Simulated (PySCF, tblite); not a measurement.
# Si2GeH7 radical: geometry, infrared bands and EPR parameters

What infrared bands and EPR parameters should Si2GeH7 radical (`[SiH3][SiH2][GeH2]`) show?

The runs use tblite 0.8.0 and PySCF 2.14.0, with density-fitted response routines of our own; the level of theory stands in each step. All values are computed, except where a source is named. Atoms count from 0, in the outputs and in this text.

**1. Starting geometry**

10 atoms, charge 0, multiplicity 2; geometry from: force field or distance geometry start.

Bonds of the start (Å): Si0–Si1 2.22, Si1–Ge2 2.32, Si0–H3 1.48, Si0–H4 1.46, Si0–H5 1.47, Si1–H6 1.47, Si1–H7 1.46, Ge2–H8 1.55, Ge2–H9 1.55.

**2. Geometry optimisation with GFN2-xTB**

The job: settings as JSON, then the geometry in Å.

```
{"job": {"kind": "relax", "xc": "GFN2-xTB", "basis": "xTB"}, "charge": 0, "multiplicity": 2}
Si    -1.385700     0.695900    -0.040700
Si    -0.014200    -1.047100    -0.090900
Ge     2.177500    -0.302100     0.119900
H     -2.782600     0.236200    -0.173600
H     -1.075500     1.596400    -1.150700
H     -1.234300     1.418300     1.228800
H     -0.321500    -1.948200     1.035200
H     -0.160800    -1.767200    -1.349000
H      2.489200     0.654500    -1.060500
H      2.316800     0.468000     1.458800
```

The run is started by

```
$ OMP_NUM_THREADS=1 python probes_run.py task.json out
```

One launch serves the whole session: the jobs run in the order shown.

**Question.** This job is followed by: GFN2-xTB harmonic vibrations, gas phase; UKS B3LYP, def2-TZVP-core on Ge, pcH-1 on H Si, non-relativistic, mean-field spin-orbit, GIAO. What will the session give for the following? strongest single infrared mode (GFN2-xTB); zero-point energy (GFN2-xTB); g(iso) (B3LYP); ⟨S²⟩; largest a(iso) (averaged by class); potential on the surface of density 0.002 e/bohr³, 1st and 99th percentile.

**Answer**, as computed:

```
                                                                  quantity                    value
                                 strongest single infrared mode (GFN2-xTB)    1649 cm⁻¹, 856 km/mol
                                              zero-point energy (GFN2-xTB)            31.9 kcal/mol
                                                            g(iso) (B3LYP)                  2.02191
                                                                      ⟨S²⟩       0.752 (exact 0.75)
                                        largest a(iso) (averaged by class)  73Ge on Ge2, -235.5 MHz
potential on the surface of density 0.002 e/bohr³, 1st and 99th percentile       -0.16 V and 1.07 V
```

Over 46 steps the energy fell by 0.301 eV; of the close pairs, Si0–Si1 changed most, 2.218 to 2.326 Å. No mode is imaginary among the 24: a minimum at this level. The strongest single mode, at 1649 cm⁻¹, moves mainly H8 and H9. GFN2-xTB is a fitted tight-binding method: band positions and strengths are rough. Its intensities can rank the bands wrongly. Ge2 carries the largest spin population, 0.80 e. The isotropic g lies 19.6 ppt above the free-electron value. The hyperfine terms hold no scalar relativity, which the heavier nuclei need. The conformer search found further structures of the same energy, which may be mirror or relabelled copies of this one.

Wall times with 10 atoms in the input: PySCF, 78 s, on one thread of Arm Neoverse V1. The times give a sense of scale. The hosts were shared, so the times are rough.
